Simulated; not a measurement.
# CsCmTe2: the cost of one run

Computed with an electronic-structure code (DFT PBE+U (U_eff = 4 eV on Cm 5f), scalar-relativistic, plane waves, PAW, unless a step's input says otherwise).

17 further runs of the same task are left out: 3 that didn't finish, 14 set aside as unsound or not needed.

### 1 The starting structure

It takes space group R-3m (No. 166, trigonal). The conventional cell has a = 4.828 Å, b = 4.828 Å, c = 26.290 Å, α = 90.00°, β = 90.00°, γ = 120.00°. Around Cs (site symmetry -3m) lie 6 Te at 3.83 Å. Around Cm (site symmetry -3m) lie 6 Te at 3.29 Å. Te (site symmetry 3m) is surrounded by 3 Cm at 3.29 Å and 3 Cs at 3.83 Å.

Coordinates:

```
CELL_PARAMETERS angstrom
2.41386 1.39364 8.76323
-2.41386 1.39364 8.76323
0.00000 -2.78729 8.76323
ATOMIC_POSITIONS crystal
Cs 0.50000 0.50000 0.50000
Cm 0.00000 0.00000 0.00000
Te 0.26670 0.26670 0.26670
Te 0.73330 0.73330 0.73330
```

Starting moments: Cm 7.00 μB.

### 2 Seeding the open shells on a coarse mesh

The input, input.yaml:

```yaml
crystal:
  lattice:
    - [2.4138603188, 1.3936429049, 8.7632340811]
    - [-2.4138603188, 1.3936429049, 8.7632340811]
    - [0.0, -2.7872858097, 8.7632340811]
  atoms:
    - { symbol: Cs, position: [0.5, 0.5, 0.5] }
    - { symbol: Cm, position: [0.0, 0.0, 0.0], spin: 7.0 }
    - { symbol: Te, position: [0.2667, 0.2667, 0.2667] }
    - { symbol: Te, position: [0.7333, 0.7333, 0.7333] }
basis:
  ecutwfc: 420
  ecutrho_ratio: 4
kpoints:
  mp_grid: { grid: [4, 4, 4] }
hamiltonian:
  xc: pbe
  hubbard: { sites: [{ species: Cm, l: f, u_eff: 4.0 }] }
scf:
  occupations: { method: gaussian, width: 0.05 }
output:
  forces: true
  stress: true
  eigenvalues: true
  populations: true
  hubbard: { sites: [{ species: Cm, l: f }] }
magnetization:
  spin_polarized: true
```

Started as:

```
$ dft run input.yaml --threads 2 --pin off --max-ram 2662MiB --backend cpu --events-out ev --progress --plain --runs-dir out
```

Q: Estimate wall time and peak memory on 2 threads of an x86-64 CPU, shared host.

About 27 s, with a peak of 0.69 GiB.
